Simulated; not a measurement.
# Ge2W: one candidate structure, part 4 of 4

Where does Ge2W go from the start given, tetragonal zirconia type (P4_2/nmc, No. 137)?

DFT PBE, scalar-relativistic, plane waves, PAW.

**5. Full relaxation**

input.yaml

```yaml
crystal:
  lattice:
    - [-1.8443423861, 1.8443423861, 3.8673080078]
    - [1.8443423861, -1.8443423861, 3.8673080078]
    - [1.8443423861, 1.8443423861, -3.8673080078]
  atoms:
    - { symbol: Ge, position: [0.75, 0.25, 0.5] }
    - { symbol: Ge, position: [0.25, 0.75, 0.5] }
    - { symbol: W, position: [0.0, 0.0, 0.0] }
basis:
  ecutwfc: 420
kpoints:
  mp_grid: { grid: [18, 18, 18] }
hamiltonian:
  xc: pbe
scf:
  occupations: { method: gaussian, width: 0.1 }
output:
  forces: true
  stress: true
  eigenvalues: true
relax:
  adjacent_minimum: "off"
  f_tol: 0.01
  max_steps: 80
  cell: { stress_tol: 0.05 }
```

Command:

```
dft run input.yaml --threads 1 --pin off --max-ram 2560MiB --backend cpu --events-out ev --progress --plain --runs-dir out
```

What it wrote:

```text
Warning: RAYON_NUM_THREADS=1 ignored (pool sized by the plan → 1); use --threads N
Engine: dft, x86_64-unknown-linux-gnu
Pseudopotentials: kind: paw
Pseudopotential: Ge, paw, valence charge 14, recommended cutoff 420 eV (normal), Ge.paw
Pseudopotential: W, paw, valence charge 14, recommended cutoff 420 eV (normal), W.paw
Functional definition: PBE
  parameter kappa = 0.804
  parameter beta = 0.06672455060314922
  exchange = pbe_x(kappa = kappa, mu = beta*pi^2/3)
  correlation = pbe_c(beta = beta)
Crystal: 3 atoms, lattice volume = 52.620 Å³
Basis set: ecut = 420 eV, 1033 PW (Γ), exchange–correlation on 64×64×64 points (8 copies of the dense FFT grid, shifted against one another)
Bands: 26, of which v1, the nominal top of the filled ones, is band 21 counted from 1 (20 counted from 0)
Symmetry: 16 space group operations
Space group: I4/mmm (ITA 139), of the structure as read, at distance tolerance 3.7e-5 Å
k-points: 480 of 5832
Non-local potential: Ge, projectors of the file, l = 0: 2, l = 1: 2, l = 2: 3, l = 3: 1
Non-local potential: W, projectors of the file, l = 0: 3, l = 1: 2, l = 2: 2, l = 3: 1
PAW form: soft (Blöchl's): semilocal exchange-correlation on the pseudo side does not see the compensation charge
PAW one-centre angular grid: Ge, 590 points (default); XC on 64 Gauss nodes
PAW one-centre angular grid: W, 590 points (default); XC on 64 Gauss nodes
Initial density: superposition of atomic densities (neutral atoms: chi_scale 0, normalization atom), corrected by the library's trained network
Initial wavefunctions: pseudopotential atomic-orbital guess
Functional: x = pbe(κ = 0.804, μ = 0.2195149727645171), c = pbe(β = 0.06672455060314922)
SCF iter   1: F=—  HF=-18973.615020 eV  |F-HF|=—  |Δ(HF+E_count)|=         —  Δρ=3.86e-3  dr2=1.02e-2  ethr=1.77e-3  ⟨swp⟩=5.7  Hψ=57484  notcnv=0
preconditioner: auto → Kerker (q_TF=auto, 2.628 Å⁻¹)  [metal: Δε(μ)=0.011 eV  Ē_g=19.494 eV  σ=0.100 eV  W_gap=0.06  n_scr=14 (ndim 8)  ℏωp=29.8 eV  f_vac=0.010  D(μ)=0.94/eV (n_scr^D=2)]
SCF iter   2: F=—  HF=-18973.614640 eV  |F-HF|=—  |Δ(HF+E_count)|=   3.80e-4  Δρ=2.36e-3  dr2=5.14e-3  ethr=2.43e-5  ⟨swp⟩=1.0  Hψ=16326  notcnv=0
SCF iter   3: F=—  HF=-18973.614275 eV  |F-HF|=—  |Δ(HF+E_count)|=   3.65e-4  Δρ=6.72e-4  dr2=4.34e-4  ethr=1.22e-5  ⟨swp⟩=2.0  Hψ=15403  notcnv=0
SCF iter   4: F=—  HF=-18973.614294 eV  |F-HF|=—  |Δ(HF+E_count)|=   1.92e-5  Δρ=2.91e-4  dr2=7.02e-5  ethr=1.03e-6  ⟨swp⟩=2.0  Hψ=15447  notcnv=0
SCF iter   5: F=—  HF=-18973.614300 eV  |F-HF|=—  |Δ(HF+E_count)|=   5.27e-6  Δρ=1.02e-4  dr2=5.46e-6  ethr=1.67e-7  ⟨swp⟩=2.0  Hψ=20272  notcnv=0
SCF iter   6: F=—  HF=-18973.614303 eV  |F-HF|=—  |Δ(HF+E_count)|=   3.31e-6  Δρ=4.68e-5  dr2=1.02e-6  ethr=1.30e-8  ⟨swp⟩=2.0  Hψ=20283  notcnv=0
SCF iter   7: F=-18973.614303 eV  HF=-18973.614303 eV  |F-HF|=2.69e-8  |Δ(HF+E_count)|=   1.05e-8  Δρ=1.40e-5  dr2=9.03e-8  ethr=2.38e-10  ⟨swp⟩=6.5  Hψ=54425  notcnv=0
SCF 1 converged in 7 iterations: F = -18973.614303 eV  dr2 = 9.03e-8
relax step   1: F+E_penalty+E_count = -18973.61430284 eV  Δ(F+E_penalty+E_count) = +0.000e0 eV  max|allowed force component| = 1.850e-17 eV/Å  Δτ_max = 0.0000 Å  P = +0.177 GPa  Ω = 52.620 Å³  (7 SCF iters, dr2 threshold 1.00e-7 eV, accepted)
Crystal: 3 atoms, lattice volume = 52.712 Å³
Initial density: handed on by an earlier stage of this run
Initial wavefunctions: those handed on with the density
iter 1 solved again at ethr=2.63e-8 eV; its pass at ethr=3.10e-3 eV (dr2=1.10e-5 eV) is discarded
SCF iter   1: F=—  HF=-18973.614388 eV  |F-HF|=—  |Δ(HF+E_count)|=         —  Δρ=1.38e-4  dr2=8.35e-6  ethr=2.63e-8  ⟨swp⟩=3.1  Hψ=65144  notcnv=0
preconditioner: auto → Kerker (q_TF=auto, 2.627 Å⁻¹)  [metal: Δε(μ)=0.005 eV  Ē_g=19.488 eV  σ=0.100 eV  W_gap=0.03  n_scr=14 (ndim 8)  ℏωp=29.8 eV  f_vac=0.002  D(μ)=0.95/eV (n_scr^D=2)]
SCF iter   2: F=—  HF=-18973.614392 eV  |F-HF|=—  |Δ(HF+E_count)|=   3.73e-6  Δρ=7.67e-5  dr2=1.74e-6  ethr=1.99e-8  ⟨swp⟩=2.0  Hψ=13258  notcnv=0
SCF iter   3: F=—  HF=-18973.614392 eV  |F-HF|=—  |Δ(HF+E_count)|=   5.41e-7  Δρ=2.51e-5  dr2=2.42e-7  ethr=4.13e-9  ⟨swp⟩=2.4  Hψ=20467  notcnv=0
SCF iter   4: F=-18973.614392 eV  HF=-18973.614392 eV  |F-HF|=8.47e-9  |Δ(HF+E_count)|=   3.78e-8  Δρ=7.07e-6  dr2=2.59e-8  ethr=5.08e-10  ⟨swp⟩=5.0  Hψ=45176  notcnv=0
SCF 2 converged in 4 iterations: F = -18973.614392 eV  dr2 = 2.59e-8
relax step   2: F+E_penalty+E_count = -18973.61439228 eV  Δ(F+E_penalty+E_count) = -8.943e-5 eV  max|allowed force component| = 2.544e-17 eV/Å  Δτ_max = 0.0000 Å  P = +0.017 GPa  Ω = 52.712 Å³  energy of the carried Pulay correction = -2.599e-5 eV  (4 SCF iters, dr2 threshold 2.13e-7 eV, accepted)
Crystal: 3 atoms, lattice volume = 52.728 Å³
iter 1 solved again at ethr=6.91e-9 eV; its pass at ethr=3.10e-3 eV (dr2=2.90e-6 eV) is discarded
SCF iter   1: F=—  HF=-18973.614389 eV  |F-HF|=—  |Δ(HF+E_count)|=         —  Δρ=5.43e-5  dr2=2.72e-6  ethr=6.91e-9  ⟨swp⟩=3.0  Hψ=60627  notcnv=0
preconditioner: auto → Kerker (q_TF=auto, 2.627 Å⁻¹)  [metal: Δε(μ)=0.006 eV  Ē_g=19.488 eV  σ=0.100 eV  W_gap=0.03  n_scr=14 (ndim 8)  ℏωp=29.8 eV  f_vac=0.002  D(μ)=0.95/eV (n_scr^D=2)]
SCF iter   2: F=—  HF=-18973.614392 eV  |F-HF|=—  |Δ(HF+E_count)|=   3.02e-6  Δρ=2.66e-5  dr2=4.67e-7  ethr=6.48e-9  ⟨swp⟩=2.0  Hψ=13602  notcnv=0
SCF iter   3: F=—  HF=-18973.614392 eV  |F-HF|=—  |Δ(HF+E_count)|=   8.39e-8  Δρ=1.17e-5  dr2=1.05e-7  ethr=1.11e-9  ⟨swp⟩=2.5  Hψ=19932  notcnv=0
SCF iter   4: F=-18973.614392 eV  HF=-18973.614392 eV  |F-HF|=9.00e-9  |Δ(HF+E_count)|=   1.51e-8  Δρ=4.52e-6  dr2=1.70e-8  ethr=6.18e-11  ⟨swp⟩=5.0  Hψ=43358  notcnv=0
SCF 3 converged in 4 iterations: F = -18973.614392 eV  dr2 = 1.70e-8
relax step   3: F+E_penalty+E_count = -18973.61439183 eV  Δ(F+E_penalty+E_count) = +4.519e-7 eV  max|allowed force component| = 4.626e-18 eV/Å  Δτ_max = 0.0000 Å  P = -0.055 GPa  Ω = 52.728 Å³  energy of the carried Pulay correction = -3.041e-5 eV  (4 SCF iters, dr2 threshold 2.60e-8 eV, accepted)
Crystal: 3 atoms, lattice volume = 52.710 Å³
iter 1 solved again at ethr=1.05e-9 eV; its pass at ethr=3.10e-3 eV (dr2=4.42e-7 eV) is discarded
SCF iter   1: F=—  HF=-18973.614397 eV  |F-HF|=—  |Δ(HF+E_count)|=         —  Δρ=2.14e-5  dr2=4.26e-7  ethr=1.05e-9  ⟨swp⟩=2.9  Hψ=59778  notcnv=0
preconditioner: auto → Kerker (q_TF=auto, 2.627 Å⁻¹)  [metal: Δε(μ)=0.006 eV  Ē_g=19.489 eV  σ=0.100 eV  W_gap=0.03  n_scr=14 (ndim 8)  ℏωp=29.8 eV  f_vac=0.002  D(μ)=0.95/eV (n_scr^D=2)]
SCF iter   2: F=—  HF=-18973.614401 eV  |F-HF|=—  |Δ(HF+E_count)|=   3.46e-6  Δρ=1.03e-5  dr2=6.65e-8  ethr=1.01e-9  ⟨swp⟩=2.0  Hψ=13745  notcnv=0
SCF iter   3: F=-18973.614401 eV  HF=-18973.614401 eV  |F-HF|=6.28e-9  |Δ(HF+E_count)|=   1.06e-8  Δρ=4.48e-6  dr2=1.40e-8  ethr=5.03e-11  ⟨swp⟩=4.7  Hψ=38835  notcnv=0
SCF 4 converged in 3 iterations: F = -18973.614401 eV  dr2 = 1.40e-8
relax step   4: F+E_penalty+E_count = -18973.61440073 eV  Δ(F+E_penalty+E_count) = -8.908e-6 eV  max|allowed force component| = 6.939e-18 eV/Å  Δτ_max = 0.0000 Å  P = -0.001 GPa  Ω = 52.710 Å³  energy of the carried Pulay correction = -2.557e-5 eV  (3 SCF iters, dr2 threshold 2.11e-8 eV, accepted)
Initial wavefunctions: pseudopotential atomic-orbital guess (no wavefunctions were taken with the density)
iter 1 solved again at ethr=1.46e-8 eV; its pass at ethr=3.10e-3 eV (dr2=6.11e-6 eV) is discarded
SCF iter   1: F=—  HF=-18973.614224 eV  |F-HF|=—  |Δ(HF+E_count)|=         —  Δρ=2.46e-4  dr2=6.84e-7  ethr=1.46e-8  ⟨swp⟩=3.2  Hψ=91347  notcnv=0
SCF iter   2: F=—  HF=-18973.614376 eV  |F-HF|=—  |Δ(HF+E_count)|=   1.52e-4  Δρ=1.25e-4  dr2=1.76e-7  ethr=1.63e-9  ⟨swp⟩=1.8  Hψ=13005  notcnv=0
SCF iter   3: F=—  HF=-18973.614427 eV  |F-HF|=—  |Δ(HF+E_count)|=   5.13e-5  Δρ=2.41e-6  dr2=3.29e-9  ethr=4.19e-10  ⟨swp⟩=1.2  Hψ=12566  notcnv=0
SCF iter   4: F=—  HF=-18973.614427 eV  |F-HF|=—  |Δ(HF+E_count)|=   6.01e-9  Δρ=8.46e-7  dr2=6.26e-10  ethr=7.83e-12  ⟨swp⟩=2.0  Hψ=20656  notcnv=0
SCF iter   5: F=—  HF=-18973.614427 eV  |F-HF|=—  |Δ(HF+E_count)|=  1.56e-10  Δρ=5.44e-7  dr2=2.92e-10  ethr=1.49e-12  ⟨swp⟩=1.0  Hψ=12480  notcnv=0
SCF iter   6: F=-18973.614427 eV  HF=-18973.614427 eV  |F-HF|=3.64e-12  |Δ(HF+E_count)|=  6.55e-11  Δρ=1.42e-7  dr2=1.90e-11  ethr=1.00e-12  ⟨swp⟩=5.1  Hψ=59149  notcnv=0
SCF 5 converged in 6 iterations: F = -18973.614427 eV  dr2 = 1.90e-11
relax step   5: F+E_penalty+E_count = -18973.61442709 eV  Δ(F+E_penalty+E_count) = -2.635e-5 eV  max|allowed force component| = 6.939e-18 eV/Å  Δτ_max = 0.0000 Å  P = -0.001 GPa  Ω = 52.710 Å³  stress off target by 9.54e-4 GPa  SCF on the basis re-selected at this cell (its energy is not comparable with the rows above)  (6 SCF iters)
basis re-selected at this cell: Δ(F+E_penalty+E_count) = -2.635e-5 eV, ΔP = -0.000 GPa vs the last step (what re-selecting the basis moved, of the pressure what is left beyond the Pulay correction that the steps carried, after the strain that the cell walked since its last selection, with what the two solves' SCF thresholds leave and, on support functions, any second-order correction that the steps lacked; it is no measure of the basis error at this ecutwfc). This SCF's stress stands 9.54e-4 GPa from its target on what of the cell is left free (relax.cell.stress_tol is 5.00e-2 GPa) and its largest allowed force component is 6.94e-18 eV/Å (relax.f_tol is 1.00e-2 eV/Å): within both
SCF converged after 6 iterations
Free energy (F): -18973.614427 eV
Harris-Foulkes:  -18973.614427 eV  (|F-HF|=3.64e-12)
Internal energy: -18973.609681 eV  (E = F + TS)
E sigma→0 (E₀):  -18973.612054 eV
Entropy (-TS):   -0.004746 eV (-1.582 meV/atom)
Fermi energy:    14.618162 eV
--- Per-component energies (eV) ---
  E_band       = -324.533536
  E_kinetic    = 674.288202
  E_local      = -5161.450107  (includes V_loc(G=0)·N_el)
  E_nonlocal   = 840.249439
  E_hartree    = 2222.091597
  E_xc         = -418.221265
  E_vxc        = -368.425931  (∫ρ·V_xc dr)
  E_paw        = -12603.861667  (= ΣΔE_a)
  E_vpaw       = -753.378549  (= ΣTr[D̂ρ^β])
  E_aug_tail   = 0.000451  (compensation charges beyond the density's cutoff)
  E_ewald      = -4526.706331
  E_smearing   = -0.004746  (= −TS)
  E_closure    = 0.000000  (closes the sum)
  Σ components = -18973.614427   (vs F -18973.614427, Δ=0.00e0)
--- Forces (eV/Å), atoms counted from 1 ---
  atom   1  Ge     0.00000000     0.00000000     0.00000000
  atom   2  Ge     0.00000000     0.00000000     0.00000000
  atom   3  W      0.00000000     0.00000000     0.00000000
  max |Σ_I F_I| component: 2.08e-17 eV/Å
--- Stress (GPa, compression-positive) ---
       -0.000954       0.000000       0.000000
        0.000000      -0.000954      -0.000000
        0.000000       0.000000      -0.000846
  P = ⅓ Tr σ = -0.0009 GPa (-0.009 kbar)
--- Band table (eV; the first three rows and the last of 480) ---
  k-point 0: bands = ["-59.4278", "-23.7284", "-23.6684", "-23.6684", "-10.3742", "-10.2586", "-10.1252", "-10.1007", "-10.1007", "-10.0419", "-10.0089", "-10.0089", "-9.9445", "-9.9363", "1.2549", "10.3779", "10.3779", "11.2994", "11.7901", "12.3003", "12.6915", "15.1890", "18.6082", "18.8936", "18.8936", "19.5621"]
  k-point 1: bands = ["-59.4277", "-23.7283", "-23.6696", "-23.6695", "-10.3682", "-10.2549", "-10.1220", "-10.1016", "-10.0976", "-10.0446", "-10.0120", "-10.0085", "-9.9491", "-9.9412", "1.3262", "9.7867", "10.3044", "11.3244", "12.3567", "12.4882", "12.7397", "15.0850", "17.9948", "18.9246", "19.3466", "19.7118"]
  k-point 2: bands = ["-59.4276", "-23.7279", "-23.6732", "-23.6726", "-10.3516", "-10.2442", "-10.1123", "-10.1042", "-10.0889", "-10.0524", "-10.0209", "-10.0075", "-9.9737", "-9.9437", "1.5397", "8.9029", "10.1237", "11.3998", "12.5160", "12.8141", "13.6773", "14.7681", "17.5413", "18.6621", "19.0308", "19.9432"]
  k-point 479: bands = ["-59.4277", "-23.7385", "-23.6685", "-23.6685", "-10.3732", "-10.2727", "-10.1156", "-10.1136", "-10.1136", "-10.0416", "-10.0047", "-10.0047", "-9.9562", "-9.9363", "2.5686", "7.5771", "9.2530", "12.1104", "12.1104", "12.9200", "13.8124", "13.8124", "15.3425", "17.2885", "18.9996", "20.4863"]
--- Relaxed structure (4 steps of the walk, 4 accepted, 1 SCFs on fresh bases) ---
  F+E_penalty+E_count = -18973.61442709 eV   max|allowed force component| = 6.939e-18 eV/Å   (the final SCF, on the basis selected at the relaxed cell)
  cell:  # Å, volume = 52.7103 Å³
    - [-1.8466017729137663, 1.8466017729137663, 3.8644611465057546]
    - [1.8466017729137663, -1.8466017729137663, 3.8644611465057546]
    - [1.8466017729137663, 1.8466017729137663, -3.8644611465057546]
  atoms:
    - { symbol: Ge, position: [0.75, 0.25000000000000006, 0.5] }
    - { symbol: Ge, position: [0.25000000000000006, 0.75, 0.5] }
    - { symbol: W, position: [-1.0131171825568178e-35, 3.1611101154802467e-35, 2.3522518650176292e-35] }
```

It took 78 s on 1 thread of Intel Xeon 6975P-C (Granite Rapids), shared host; peak memory 0.82 GiB.

The steps of the relaxation:

```
step  E - E(step 1) (eV/cell)  largest force component (eV/Å)  pressure (GPa)  volume (Å³)
   1                   0.0000                          0.0000            0.18        52.62
   2                  -0.0001                          0.0000            0.02        52.71
   3                  -0.0001                          0.0000           -0.05        52.73
   4                  -0.0001                          0.0000            0.00        52.71
   5                  -0.0001                          0.0000            0.00        52.71
```

Step 1 is the start. Step 5 repeats the geometry before it on a plane-wave basis chosen anew for that cell, so its energy need not be comparable with the rows above.

Lengths and angles in the start's conventional setting:

|  | before | after | change |
| --- | --- | --- | --- |
| a (Å) | 3.689 | 3.693 | +0.1 % |
| b (Å) | 3.689 | 3.693 | +0.1 % |
| c (Å) | 7.735 | 7.729 | -0.1 % |
| volume (Å³/atom) | 17.54 | 17.57 | +0.2 % |
| shortest distance (Å) | 2.608 | 2.611 | +0.1 % |
| space group (0.01 Å) | I4/mmm | I4/mmm | same |

The run keeps the 16 symmetry operations of the start, so it could not have lowered the symmetry.

**6. Results**

This closing draws on all 4 parts. Changes of volume or cell count from the first structure of part 1.

Formation energies count from the elements, computed with the same settings in runs not shown here.

```
                          quantity                                                                      value
               cell (conventional)  a = 3.693 Å, b = 3.693 Å, c = 7.729 Å, α = 90.00°, β = 90.00°, γ = 90.00°
                       space group                                                           I4/mmm (No. 139)
                            volume                                                              17.57 Å³/atom
                   gap on the mesh                                                               none (metal)
formation energy from the elements                                                             +0.392 eV/atom
```

What this shows: The structure ended in another space group than at the start: P4_2/nmc to I4/mmm. The formation energy of +0.39 eV/atom is positive, so the elements lie lower than this structure; another structure of the compound can lie lower. Spin-orbit coupling is left out for W.
